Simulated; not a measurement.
# Ti2W3: properties of a relaxed candidate

Aim: for this structure of Ti2W3, see whether it has a gap, which orbitals make up the states near it and how charge is shared, tighten the relaxation and compute its phonons.

Program: an electronic-structure code. Level of theory: DFT PBE, scalar-relativistic, plane waves, PAW. These are calculated values, not measurements.

2 further runs of the same task are left out: 1 that didn't finish, 1 set aside as unsound or not needed. Runs told in other sessions of the task aren't counted.

## (1) The system as given

The structure is tetragonal, space group I4/mmm (No. 139). The conventional cell has a = 3.184 Å, b = 3.184 Å, c = 15.883 Å, α = 90.00°, β = 90.00°, γ = 90.00°. Ti (site symmetry 4mm) is surrounded by 9 W at 2.75 to 3.14 Å and 5 Ti at 3.14 to 3.18 Å. W (site symmetry 4mm) has 4 W at 2.69 Å and 4 Ti at 2.80 Å in its first shell of neighbours. Around W (site symmetry 4/mmm) lie 8 Ti at 2.75 Å.

Coordinates:

```
Ti W
1.0
    -1.59196    1.59196    7.94162
     1.59196   -1.59196    7.94162
     1.59196    1.59196   -7.94162
Ti W
2 3
Cartesian
  0.0000 0.0000 14.3116
  0.0000 0.0000 1.5716
  0.0000 0.0000 11.1727
  0.0000 0.0000 4.7105
  0.0000 0.0000 7.9416
```

The cell was relaxed beforehand at this level, from a generated guess; it is a trial structure. At a tolerance of 0.05 Å it has space group I4/mmm (No. 139); it has 16.10 Å³/atom, an uncorrected energy of +0.02 eV/atom over the elements.

## (2) Static run: bands, density of states and charges

Contents of input.yaml:

```yaml
crystal:
  lattice:
    - [-1.5919602, 1.5919602, 7.9416208]
    - [1.5919602, -1.5919602, 7.9416208]
    - [1.5919602, 1.5919602, -7.9416208]
  atoms:
    - { symbol: Ti, position: [0.901052, 0.901052, 0.0] }
    - { symbol: Ti, position: [0.098948, 0.098948, 0.0] }
    - { symbol: W, position: [0.70343, 0.70343, 0.0] }
    - { symbol: W, position: [0.29657, 0.29657, 0.0] }
    - { symbol: W, position: [0.5, 0.5, 0.0] }
basis:
  ecutwfc: 420
kpoints:
  mp_grid: { grid: [16, 16, 16] }
  band_path:
    path:
      - [[0.0, 0.0, 0.0], [0.0, 0.0, 0.5], [0.25, 0.25, 0.25], [0.0, 0.5, 0.0], [0.0, 0.0, 0.0], [0.5, 0.5, -0.5], [0.26004584, 0.73995416, -0.26004584]]
      - [[-0.26004584, 0.26004584, 0.26004584], [0.0, 0.0, 0.0]]
      - [[0.0, 0.0, 0.5], [-0.02009167, 0.02009167, 0.5]]
      - [[0.5, 0.5, -0.02009167], [0.5, 0.5, -0.5]]
    npoints: 14
hamiltonian:
  xc: pbe
scf:
  occupations: { method: gaussian, width: 0.1 }
  n_extra_bands: 12
output:
  forces: true
  stress: true
  eigenvalues: true
  populations: true
  dos: { projected: true, de: 0.02, nscf_kmesh: { grid: [20, 20, 20] } }
  bader: true
  write_density: true
  write_potential: true
  elf: true
  volumetric_format: npy
```

Command:

```console
$ dft run input.yaml --threads 1 --pin off --max-ram 3072MiB --backend cpu --events-out ev --progress --plain --runs-dir out
```

Output:

```text
Warning: RAYON_NUM_THREADS=1 ignored (pool sized by the plan → 1); use --threads N
basis.fft_grid_basis auto: the FFT boxes are laid along the combinations [[1, -1, 0], [0, 1, 0], [1, 0, 1]] of the cell's own vectors, 4.503, 8.255 and 3.184 Å long. The dense box has 32×60×24 points. Along the cell's own vectors, as sized, it would have 60×60×60, 4.69 times as many. Of the 16 symmetry operations that the crystal satisfies within crystal.symmetry.tolerance (time reversal apart; of a slab, those that keep its plane) the dense box along the cell's own vectors carries 16, and the one as laid loses 14 of those. basis.fft_grid_basis: typed keeps the cell's own vectors: state it where this run's energies or levels are differenced outside the engine with another run's, or held beside a run that keeps those vectors. Those combinations have planes normal to reciprocal vector 3, as the cell's own vectors have. Each planar average written beside output.write_density, output.write_potential has a row for each plane of the box: 24. The volumetric files lie along those combinations, not along the cell's own vectors: a cube or XSF file states them, and fields.json those of NumPy files.
scf.n_extra_bands = 12 over 33 filled bands (N_el = 66.0): the run solves 45 bands
Engine: dft, x86_64-unknown-linux-gnu
Pseudopotentials: kind: paw
Pseudopotential: Ti, paw, valence charge 12, recommended cutoff 420 eV (normal), Ti.paw
Pseudopotential: W, paw, valence charge 14, recommended cutoff 420 eV (normal), W.paw
Functional definition: PBE
  parameter kappa = 0.804
  parameter beta = 0.06672455060314922
  exchange = pbe_x(kappa = kappa, mu = beta*pi^2/3)
  correlation = pbe_c(beta = beta)
Crystal: 5 atoms, lattice volume = 80.507 Å³
Basis set: ecut = 420 eV, 1591 PW (Γ), FFT grids on a1−a2, a2, a1+a3, exchange–correlation on 64×120×48 points (8 copies of the dense FFT grid, shifted against one another)
Bands: 45, of which v1, the nominal top of the filled ones, is band 33 counted from 1 (32 counted from 0)
Symmetry: 16 space group operations
Space group: I4/mmm (ITA 139), of the structure as read, at distance tolerance 4.3e-5 Å
k-points: 349 of 4096
Non-local potential: Ti, projectors of the file, l = 0: 3, l = 1: 2, l = 2: 3, l = 3: 1
Non-local potential: W, projectors of the file, l = 0: 3, l = 1: 2, l = 2: 2, l = 3: 1
PAW form: soft (Blöchl's): semilocal exchange-correlation on the pseudo side does not see the compensation charge
PAW one-centre angular grid: Ti, 590 points (default); XC on 64 Gauss nodes
PAW one-centre angular grid: W, 590 points (default); XC on 64 Gauss nodes
Initial density: superposition of atomic densities (neutral atoms: chi_scale 0, normalization atom), corrected by the library's trained network
Initial wavefunctions: pseudopotential atomic-orbital guess
Functional: x = pbe(κ = 0.804, μ = 0.2195149727645171), c = pbe(β = 0.06672455060314922)
SCF iter   1: F=—  HF=-36153.802508 eV  |F-HF|=—  |Δ(HF+E_count)|=         —  Δρ=1.26e-2  dr2=1.06e0  ethr=1.77e-3  ⟨swp⟩=4.7  Hψ=56514  notcnv=0  defer=6
preconditioner: auto → Kerker (q_TF=auto, 2.639 Å⁻¹)  [metal: Δε(μ)=0.004 eV  Ē_g=4.821 eV  σ=0.100 eV  W_gap=0.02  n_scr=22 (ndim 8)  ℏωp=21.1 eV  f_vac=0.000  D(μ)=6.04/eV (n_scr^D=68)]
SCF iter   2: F=—  HF=-36153.760945 eV  |F-HF|=—  |Δ(HF+E_count)|=   4.16e-2  Δρ=6.82e-3  dr2=3.25e-1  ethr=1.61e-3  ⟨swp⟩=1.0  Hψ=18497  notcnv=0  defer=12
SCF iter   3: F=—  HF=-36153.743987 eV  |F-HF|=—  |Δ(HF+E_count)|=   1.70e-2  Δρ=1.05e-3  dr2=1.44e-3  ethr=4.93e-4  ⟨swp⟩=1.5  Hψ=14454  notcnv=0  defer=58
SCF iter   4: F=—  HF=-36153.743769 eV  |F-HF|=—  |Δ(HF+E_count)|=   2.18e-4  Δρ=3.09e-4  dr2=6.10e-4  ethr=2.19e-6  ⟨swp⟩=2.0  Hψ=18419  notcnv=0  defer=58
SCF iter   5: F=—  HF=-36153.743738 eV  |F-HF|=—  |Δ(HF+E_count)|=   3.16e-5  Δρ=8.22e-5  dr2=3.45e-5  ethr=9.24e-7  ⟨swp⟩=1.0  Hψ=14095  notcnv=0  defer=58
SCF iter   6: F=—  HF=-36153.743729 eV  |F-HF|=—  |Δ(HF+E_count)|=   8.30e-6  Δρ=1.41e-5  dr2=1.65e-7  ethr=5.23e-8  ⟨swp⟩=1.0  Hψ=15648  notcnv=0  defer=606
SCF iter   7: F=-36153.743729 eV  HF=-36153.743729 eV  |F-HF|=7.39e-9  |Δ(HF+E_count)|=   2.54e-8  Δρ=2.99e-6  dr2=1.11e-8  ethr=1.52e-10  ⟨swp⟩=12.5  Hψ=95073  notcnv=0
SCF 1 converged in 7 iterations: F = -36153.743729 eV  dr2 = 1.11e-8
NSCF: frozen V_eff on 130 k-points
NSCF: frozen V_eff on 641 k-points
SCF converged after 7 iterations
Free energy (F): -36153.743729 eV
Harris-Foulkes:  -36153.743729 eV  (|F-HF|=7.39e-9)
Internal energy: -36153.710677 eV  (E = F + TS)
E sigma→0 (E₀):  -36153.727203 eV
Entropy (-TS):   -0.033052 eV (-6.610 meV/atom)
Fermi energy:    18.444553 eV
--- Per-component energies (eV) ---
  E_band       = -560.120726
  E_kinetic    = 1896.321478
  E_local      = -3414.953874  (includes V_loc(G=0)·N_el)
  E_nonlocal   = 19.297392
  E_hartree    = 1308.362819
  E_xc         = -995.843110
  E_vxc        = -960.602265  (∫ρ·V_xc dr)
  E_paw        = -27782.954311  (= ΣΔE_a)
  E_vpaw       = -716.910011  (= ΣTr[D̂ρ^β])
  E_aug_tail   = 0.000060  (compensation charges beyond the density's cutoff)
  E_ewald      = -7183.941131
  E_smearing   = -0.033052  (= −TS)
  E_closure    = -0.000000  (closes the sum)
  Σ components = -36153.743729   (vs F -36153.743729, Δ=0.00e0)
--- Forces (eV/Å), atoms counted from 1 ---
  atom   1  Ti     0.00000000     0.00000000     0.00511425
  atom   2  Ti     0.00000000    -0.00000000    -0.00511425
  atom   3  W     -0.00000000    -0.00000000     0.00492679
  atom   4  W      0.00000000     0.00000000    -0.00492679
  atom   5  W     -0.00000000     0.00000000     0.00000000
  max |Σ_I F_I| component: 1.73e-18 eV/Å
--- Stress (GPa, compression-positive) ---
       -0.002327       0.000000      -0.000000
        0.000000      -0.002327       0.000000
        0.000000      -0.000000      -0.045915
  P = ⅓ Tr σ = -0.0169 GPa (-0.169 kbar)
--- Band table (eV; the first three rows and the last of 349) ---
  k-point 0: bands = ["-54.7463", "-54.6004", "-54.5858", "-37.5641", "-37.5574", "-19.1877", "-19.1404", "-19.1404", "-18.9066", "-18.7598", "-18.7598", "-18.7245", "-18.5779", "-18.5779", "-13.9182", "-13.7950", "-13.7649", "-13.7649", "-13.7544", "-13.7544", "10.7502", "13.2065", "14.2204", "14.4101", "15.1603", "15.3953", "15.5038", "18.3895", "18.3957", "18.3957", "18.5877", "18.9650", "18.9981", "18.9981", "19.2563", "19.2563", "19.8489", "20.6334", "21.5201", "21.6362", "21.8599", "21.8599", "21.8968", "21.8968", "22.3074"]
  k-point 1: bands = ["-54.7429", "-54.6026", "-54.5851", "-37.5631", "-37.5563", "-19.1954", "-19.1524", "-19.1475", "-18.9048", "-18.7675", "-18.7665", "-18.7071", "-18.5946", "-18.5810", "-13.9133", "-13.7960", "-13.7704", "-13.7668", "-13.7638", "-13.7593", "10.9201", "13.3196", "14.2737", "14.5201", "15.2308", "15.4866", "15.5943", "18.0444", "18.1041", "18.3081", "18.3435", "18.7548", "18.9482", "19.0351", "19.5245", "19.6296", "20.5110", "20.9701", "20.9898", "21.0625", "21.4753", "21.6279", "21.9003", "21.9583", "22.2951"]
  k-point 2: bands = ["-54.7333", "-54.6087", "-54.5833", "-37.5604", "-37.5531", "-19.2175", "-19.1863", "-19.1595", "-18.8997", "-18.7895", "-18.7865", "-18.6651", "-18.6407", "-18.5897", "-13.9010", "-13.7981", "-13.7885", "-13.7858", "-13.7741", "-13.7730", "11.4094", "13.6553", "14.4342", "14.8420", "15.4451", "15.7557", "15.8482", "17.5457", "17.6897", "17.7026", "18.1600", "18.5012", "18.6879", "19.1220", "19.8143", "19.9902", "20.1825", "20.2755", "21.1747", "21.5540", "21.6262", "21.7781", "22.0130", "22.1168", "22.2497"]
  k-point 348: bands = ["-54.7463", "-54.6008", "-54.5854", "-37.5643", "-37.5572", "-19.1982", "-19.1407", "-19.1407", "-18.8778", "-18.7588", "-18.7588", "-18.7427", "-18.5786", "-18.5786", "-13.9074", "-13.8061", "-13.7649", "-13.7649", "-13.7544", "-13.7544", "11.2248", "12.0482", "14.2893", "14.4573", "15.2517", "15.8376", "16.1845", "17.2719", "18.4105", "18.4105", "18.7065", "18.9397", "18.9397", "19.4076", "19.7500", "19.7500", "20.2676", "20.2676", "20.6280", "20.7460", "21.4541", "21.8092", "21.9082", "22.0552", "22.7847"]
--- Löwdin populations: 5 sites ---
  site symbol       q [e]
     0     Ti     11.7561
     1     Ti     11.7561
     2      W     13.9486
     3      W     13.9486
     4      W     14.0509
  spilling = 0.008176 (of n_electrons = 66.000000)
--- Bader charges: 5 sites ---
  site symbol  charge [e]  shift [e]
     0     Ti      1.0665     0.0055
     1     Ti      1.0665     0.0055
     2      W     -0.5090     0.0025
     3      W     -0.5090     0.0025
     4      W     -1.1150     0.0060
  estimated error of the sums over rays = 6.7e-4 e
```

Wall time 4.8 min (1 thread of Intel Xeon Platinum 8259CL at 2.50GHz (Skylake/Cascade Lake), shared host); peak memory 1.6 GiB.

Per atom:

```tsv
atom	Löwdin electrons	Bader charge (e)	Bader volume (Å³)
Ti1	11.76	+1.07	10.4
Ti2	11.76	+1.07	10.4
W3	13.95	-0.51	18.8
W4	13.95	-0.51	18.8
W5	14.05	-1.11	22.0
```

The Löwdin counts miss 0.54 of the 66 electrons, which the atomic orbitals do not span, so they are no charges.

bands.tsv at the labelled points (eV, zero at the Fermi level; the bands nearest the Fermi level):

| point | band 29 | band 30 | band 31 | band 32 | band 33 | band 34 | band 35 | band 36 |
| --- | --- | --- | --- | --- | --- | --- | --- | --- |
| Γ | -0.05 | -0.05 | 0.14 | 0.52 | 0.55 | 0.55 | 0.81 | 0.81 |
| X | -1.31 | -1.20 | -1.06 | -0.24 | 0.56 | 0.61 | 1.54 | 3.04 |
| P | -1.26 | -1.26 | -1.01 | 0.01 | 0.01 | 1.23 | 1.23 | 3.10 |
| N | -0.79 | -0.79 | -0.13 | -0.10 | 0.05 | 0.98 | 1.21 | 1.51 |
| Γ | -0.05 | -0.05 | 0.14 | 0.52 | 0.55 | 0.55 | 0.81 | 0.81 |
| M | -0.03 | -0.03 | 0.26 | 0.49 | 0.49 | 0.96 | 1.30 | 1.30 |
| S | -1.16 | -0.56 | -0.45 | -0.21 | 0.71 | 0.96 | 1.20 | 1.24 |
| S0 | -1.16 | -0.56 | -0.45 | -0.21 | 0.71 | 0.96 | 1.20 | 1.24 |
| Γ | -0.05 | -0.05 | 0.14 | 0.52 | 0.55 | 0.55 | 0.81 | 0.81 |
| X | -1.31 | -1.20 | -1.06 | -0.24 | 0.56 | 0.61 | 1.54 | 3.04 |
| R | -1.31 | -1.21 | -1.04 | -0.26 | 0.52 | 0.57 | 1.47 | 3.01 |
| G | -1.31 | -1.21 | -1.04 | -0.26 | 0.52 | 0.57 | 1.47 | 3.01 |
| M | -0.03 | -0.03 | 0.26 | 0.49 | 0.49 | 0.96 | 1.30 | 1.30 |

Counts of states by energy window (eV from the Fermi level), total and by projection:

```
from  to  total  Ti 3d  W 6s  W 5d
  -7  -6   0.38   0.00  0.22  0.01
  -6  -5   0.76   0.02  0.40  0.08
  -5  -4   2.19   0.21  0.71  0.92
  -4  -3   3.62   0.56  0.47  2.21
  -3  -2   4.99   0.98  0.23  3.36
  -2  -1   5.99   1.44  0.06  4.23
  -1   0   7.98   2.70  0.30  4.32
   0   1   3.11   1.11  0.12  1.40
   1   2   2.84   1.55  0.03  1.08
   2   3   6.24   3.32  0.05  2.72
```

The solved bands begin to run out at 3.7 eV, so nothing above is shown.

A further 40 or so states lie below the table's range.

The maps below are laid out on this run's own conventional cell (a, b, c = 3.184, 3.184, 15.883 Å).

Density in a lattice plane of the grid's cell (edges 3.18 and 15.88 Å, at 0.000 of the third edge), which holds Ti and W.

Ten even steps from ' ' (0.19 e/Å³) to '@' (10.17 e/Å³):
```
            
@@==      ==
            
            
..          
--==      ==
..          
            
..          
--==      ==
..          
            
..          
--==      ==
..          
            
            
@@==      ==
            
            
```
Columns run along the first of these edges and rows up along the second, over one cell in 6 and 20 even steps from the bottom left corner. Atoms in the plane (fractional): Ti at (0.00, 0.90), Ti at (0.00, 0.10), W at (0.00, 0.70), W at (0.00, 0.30), W at (0.00, 0.50).

ELF in the same plane.

Ten even steps from '0' (0.00) to '9' (0.64):
```
524842
081518
424842
577677
854745
092629
545854
787578
745854
093639
745854
787578
545854
092629
854745
577677
424842
081518
524842
478687
```
Columns run along the first of these edges and rows up along the second, over one cell in 6 and 20 even steps from the bottom left corner. Atoms in the plane (fractional): Ti at (0.00, 0.90), Ti at (0.00, 0.10), W at (0.00, 0.70), W at (0.00, 0.30), W at (0.00, 0.50).

Both are smooth fields of the valence electrons: close to the nuclei they are not physical.

Maxima of ELF outside the ion cores: 0.54 between the atoms, 1.7 Å from W.

(Continued in part 2 of 3.)
